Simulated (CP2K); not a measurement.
# CH3AlBF (SMILES [F][Al]1[BH][CH2]1): GFN2-xTB, part 2 of 2

CP2K 2026.2. Earlier steps stand in the parts before.

**3. The distorted shape at the same level**

calc.inp

```
&GLOBAL
  PROJECT_NAME calc
  RUN_TYPE ENERGY_FORCE
  PRINT_LEVEL MEDIUM
&END GLOBAL

&FORCE_EVAL
  METHOD Quickstep
  &DFT
    ! Quickstep
    &QS
      METHOD XTB
      EPS_DEFAULT 1.0E-10
      &XTB
        GFN_TYPE TBLITE
        &TBLITE
          METHOD GFN2
        &END TBLITE
        CHECK_ATOMIC_CHARGES F
      &END XTB
    &END QS
    ! cluster boundary conditions
    &POISSON
      PERIODIC NONE
      POISSON_SOLVER ANALYTIC
    &END POISSON
    &SCF
      SCF_GUESS ATOMIC
      EPS_SCF 1.0E-07
      MAX_SCF 150
      ADDED_MOS 4
      &DIAGONALIZATION
        ALGORITHM STANDARD
      &END DIAGONALIZATION
      &MIXING
        METHOD DIRECT_P_MIXING
        ALPHA 0.4
      &END MIXING
      &SMEAR ON
        METHOD FERMI_DIRAC
        ELECTRONIC_TEMPERATURE [K] 300
      &END SMEAR
    &END SCF
    ! extra output
    &PRINT
      &MOMENTS
        PERIODIC F
        REFERENCE COM
        MAX_MOMENT 1
      &END MOMENTS
      &MO ON
        ENERGIES T
        OCCUPATION_NUMBERS T
        NDIGITS 6
        &EACH
          QS_SCF 0
        &END EACH
        ADD_LAST NUMERIC
      &END MO
      &HIRSHFELD OFF
      &END HIRSHFELD
    &END PRINT
  &END DFT
  &SUBSYS
    ! vacuum box
    &CELL
      ABC 14 16.4 16.1
      PERIODIC NONE
    &END CELL
    &COORD
      F     -0.743690    -2.894159     1.709214
      Al    -0.305700    -1.074400     0.558800
      B      0.059100     0.120000    -1.192900
      C      0.227500     0.737000     0.309900
      H      0.193800     0.238600    -2.366600
      H     -0.649700     1.482100     0.507500
      H      1.207000     1.019700     0.620100
    &END COORD
    &TOPOLOGY
      &CENTER_COORDINATES
      &END CENTER_COORDINATES
    &END TOPOLOGY
  &END SUBSYS
  &PRINT
    &FORCES ON
    &END FORCES
  &END PRINT
&END FORCE_EVAL
```

Command:

```sh
$ OMP_NUM_THREADS=1 cp2k.psmp -i calc.inp > calc.out 2>&1
```

Standard output:

```text
CP2K| version string:                                       CP2K version 2026.2
 CP2K| Input file name                                                  calc.inp

 GLOBAL| Basis set file name                                           BASIS_SET
 GLOBAL| Potential file name                                           POTENTIAL
 GLOBAL| Coordinate file name                                      __STD_INPUT__
 GLOBAL| Method name                                                        CP2K
 GLOBAL| Project name                                                       calc
 GLOBAL| Run type                                                   ENERGY_FORCE
 GLOBAL| FFT library                                                       FFTW3
 GLOBAL| Diagonalization library                                       ScaLAPACK
 GLOBAL| Global print level                                               MEDIUM
 GLOBAL| Total number of message passing processes                             1
 GLOBAL| Number of threads for this process                                    1
 GLOBAL| CPU model name                                                  UNKNOWN

 CELL| Volume [angstrom^3]:                                          3696.560000
 CELL| Vector a [angstrom]:      14.000     0.000     0.000   |a| =    14.000000
 CELL| Vector b [angstrom]:       0.000    16.400     0.000   |b| =    16.400000
 CELL| Vector c [angstrom]:       0.000     0.000    16.100   |c| =    16.100000
 CELL| Angle (b,c), alpha [degree]:                                    90.000000
 CELL| Angle (a,c), beta  [degree]:                                    90.000000
 CELL| Angle (a,b), gamma [degree]:                                    90.000000
 CELL| Numerically orthorhombic:                                             YES
 CELL| Periodicity                                                          NONE

 GENERATE|  Preliminary Number of Bonds generated:                             0
 GENERATE|  Achieved consistency in connectivity generation.

                  #####   #####        #     #   #     #       #
                 #     # #     #      #    ##### #     #   # #####  ####
                 #     # #           #       #   ###   #       #   #    #
                 #     #  #####     #        #   #  #  #   #   #   ######
                 #   # #       #   #         #   #   # #   #   #   #
                 #    #  #     #  #          #   #  #  # # #   #    #   #
                  #### #  #####  #           #   ###   ##  #   #     ###

                                   GFN2-xTB
                                 Version 0.0

 xTB| Parameter file                                             xTB1_parameters
 xTB| Basis expansion STO-NG                                                   6
 xTB| Basis expansion STO-NG for Hydrogen                                      4
 xTB| Repulsive pair potential accuracy                               0.1000E-09
 xTB| Repulsive enhancement factor                                      0.000000
 xTB| Halogen interaction potential                                            T
 xTB| Halogen interaction potential cutoff radius                         20.000
 xTB| Nonbonded interactions                                                   F
 xTB| vdW potential type:                                              DFTD3(BJ)
 xTB| D3 Dispersion: Parameter                                         dftd3.dat
 xTB| Huckel constants ks kp kd                        1.850     2.250     2.000
 xTB| Huckel constants ksp k2sh                                  2.080     2.850
 xTB| Mataga-Nishimoto exponent                                            2.000
 xTB| Repulsion potential exponent                                         1.500
 xTB| Coordination number scaling kcn(s) kcn(p) kc     0.006    -0.003    -0.005
 xTB| Electronegativity scaling                                           -0.007
 xTB| Halogen potential scaling kxr kx2                          1.300     0.440
 xTB| SCC mixer:                                                       AUTO
 xTB| tblite accuracy:                                                 1.000E+00
 xTB| tblite SCC mixer damping:                                            0.400
 xTB| tblite SCC mixer iterations:                                           250
 xTB| tblite SCC mixer memory:                                               250
 xTB| tblite SCC mixer solver:                                         GVD
 xTB| tblite SCC mixer omega0:                                         1.000E-02
 xTB| tblite SCC mixer min weight:                                     1.000E+00
 xTB| tblite SCC mixer max weight:                                     1.000E+05
 xTB| tblite SCC mixer weight factor:                                  1.000E-02

 ATOMIC KIND INFORMATION

  1. Atomic kind: F                                     Number of atoms:       1

     Orbital Basis Set                                                 F _STO-4G

       Number of orbital shell sets:                                           2
       Number of orbital shells:                                               2
       Number of primitive Cartesian functions:                                8
       Number of Cartesian basis functions:                                    4
       Number of spherical basis functions:                                    4
       Norm type:                                                              3

     AE Potential information for                                       Fluorine
       Gaussian exponent of the core charge distribution:               3.858025
       Electronic configuration (s p d ...):                       2   5   0   0

[... 133 lines left out ...]
  Step     Update method      Time    Convergence         Total energy    Change
[... 36 lines left out ...]
  *** SCF run converged in    34 steps ***

  Core Hamiltonian energy:                                    -10.71655181088985
  Repulsive potential energy:                                   0.06827252912423
  Electrostatic energy:                                         0.06005019564578
  Self-consistent dispersion energy:                           -0.00238768336191
  Non-self consistent dispersion energy:                        0.00000115065843
  Correction for halogen bonding:                               0.00000000000000
  Electronic entropic energy:                                  -0.00000341264755
  Fermi energy:                                                -0.31218740922644

  Total energy:                                               -10.59061903147088
  Total energy (extrapolated to T->0):                        -10.59061732514710

 MULLIKEN POPULATION ANALYSIS

  # Atom   Element   Kind        Atomic population                    Net charge
       1     F          1                 7.376418                     -0.376418
       2     Al         2                 2.642285                      0.357715
       3     B          3                 2.780515                      0.219485
       4     C          4                 4.268858                     -0.268858
       5     H          5                 1.059632                     -0.059632
       6     H          5                 0.930793                      0.069207
       7     H          5                 0.941499                      0.058501
 # Total charge                          20.000000                     -0.000000

 TB_DIPOLE| Dipole type                                             non-periodic
 TB_DIPOLE| Ref. Point [Bohr]      12.31019424      14.96031721      16.81023129
 TB_DIPOLE| Moment [a.u.]           0.25791306       1.28741451      -1.08868298
 TB_DIPOLE| Moment [Debye]          0.65554954       3.27228096      -2.76715585
 TB_DIPOLE| Derivative [a.u.]       0.00000000       0.00000000       0.00000000

 MO| EIGENVALUES AND OCCUPATION NUMBERS
 MO|
 MO|  Index      Eigenvalue [a.u.]        Eigenvalue [eV]             Occupation
 MO|      1              -0.720487             -19.605443               2.000000
 MO|      2              -0.570444             -15.522581               2.000000
 MO|      3              -0.503691             -13.706122               2.000000
[... 20 lines of this table left out ...]
 MO|     24               0.938288              25.532105               0.000000
 MO| Sum:                                                              20.000000
 MO| E(Fermi):           -0.312187 a.u.         -8.495051 eV

 ENERGY| Total FORCE_EVAL ( QS ) energy [hartree]            -10.590619031470881

 FORCES| Atomic forces [hartree/bohr]
 FORCES|   Atom     x               y               z               |f|
 FORCES|      1  1.32699914E-02  5.35516608E-02 -3.20072024E-02   6.37834935E-02
 FORCES|      2 -2.54343961E-02 -7.36781939E-02  8.95551215E-03   7.84575423E-02
 FORCES|      3 -1.66078968E-02 -2.83637331E-02  3.96023735E-03   3.31059976E-02
[... 4 lines of this table left out ...]
 FORCES| Sum     6.07153217E-17  2.77555756E-17  9.28077060E-17
 FORCES| Total atomic force                                       1.14324068E-16

 MEMORY| Estimated peak process memory [MiB]                                 140

 -------------------------------------------------------------------------------
 ----                             MULTIGRID INFO                            ----
 -------------------------------------------------------------------------------
 total grid count     :          1482              cutoff [a.u.]            1.00

 -------------------------------------------------------------------------------
 -                                                                             -
 -                                T I M I N G                                  -
 -                                                                             -
 -------------------------------------------------------------------------------
 SUBROUTINE                       CALLS  ASD         SELF TIME        TOTAL TIME
                                MAXIMUM       AVERAGE  MAXIMUM  AVERAGE  MAXIMUM
 CP2K                                 1  1.0    0.004    0.004    0.096    0.096
 qs_forces                            1  2.0    0.000    0.000    0.085    0.085
 qs_energies                          1  3.0    0.000    0.000    0.082    0.082
 scf_env_do_scf                       1  4.0    0.000    0.000    0.076    0.076
 scf_env_do_scf_inner_loop           34  5.0    0.009    0.009    0.076    0.076
 qs_scf_new_mos                      34  6.0    0.000    0.000    0.050    0.050
 cp_dbcsr_plus_fm_fm_t               36  7.9    0.000    0.000    0.029    0.029
 calculate_dm_sparse                 35  7.0    0.000    0.000    0.029    0.029
 dbcsr_multiply_generic              36  8.9    0.001    0.001    0.022    0.022
 rebuild_ks_matrix                   35  6.9    0.000    0.000    0.012    0.012
 build_tblite_ks_matrix              35  7.9    0.011    0.011    0.012    0.012
 qs_ks_update_qs_env                 34  6.0    0.000    0.000    0.012    0.012
 make_m2s                            72  9.9    0.001    0.001    0.011    0.011
 copy_dbcsr_to_fm                    69  7.4    0.001    0.001    0.011    0.011
 qs_diis_b_step                      33  7.0    0.000    0.000    0.009    0.009
 -------------------------------------------------------------------------------

 -------------------------------------------------------------------------------
```

Run time: 0.5 s. Hardware: 1 thread of Arm Neoverse N1, shared host; peak memory 0.14 GiB.

**4. What came out**

This closing draws on all 2 parts.

At GFN2-xTB:

| quantity | value |
| --- | --- |
| first shape: total energy | -10.63021 Eh |
| first shape: dipole moment (from atomic charges alone) | 2.16 D |
| first shape: HOMO energy | -8.24 eV |
| first shape: LUMO energy | -7.68 eV |
| first shape: HOMO–LUMO gap | 0.57 eV |
| first shape: largest force on an atom | 3.083 eV/Å |
| distorted shape: total energy | -10.59062 Eh |
| distorted shape: dipole moment (from atomic charges alone) | 4.34 D |
| distorted shape: HOMO energy | -8.74 eV |
| distorted shape: LUMO energy | -8.25 eV |
| distorted shape: HOMO–LUMO gap | 0.48 eV |
| distorted shape: largest force on an atom | 4.034 eV/Å |
| energy change with the F1–Al2 bond stretched from 1.831 to 2.197 Å | 1.077 eV |

What this shows: With the F1–Al2 bond stretched from 1.831 to 2.197 Å the energy rises by 1.08 eV (104 kJ/mol). The first shape isn't relaxed at this level, so the change isn't measured from a minimum. The largest force (first shape) is 3.08 eV/Å: the shape isn't a stationary point for this species at this level. The dipole (first shape) comes from point charges on the atoms alone, without atomic dipoles, so it is partial. The dipole (distorted shape) comes from point charges on the atoms alone, without atomic dipoles, so it is partial.
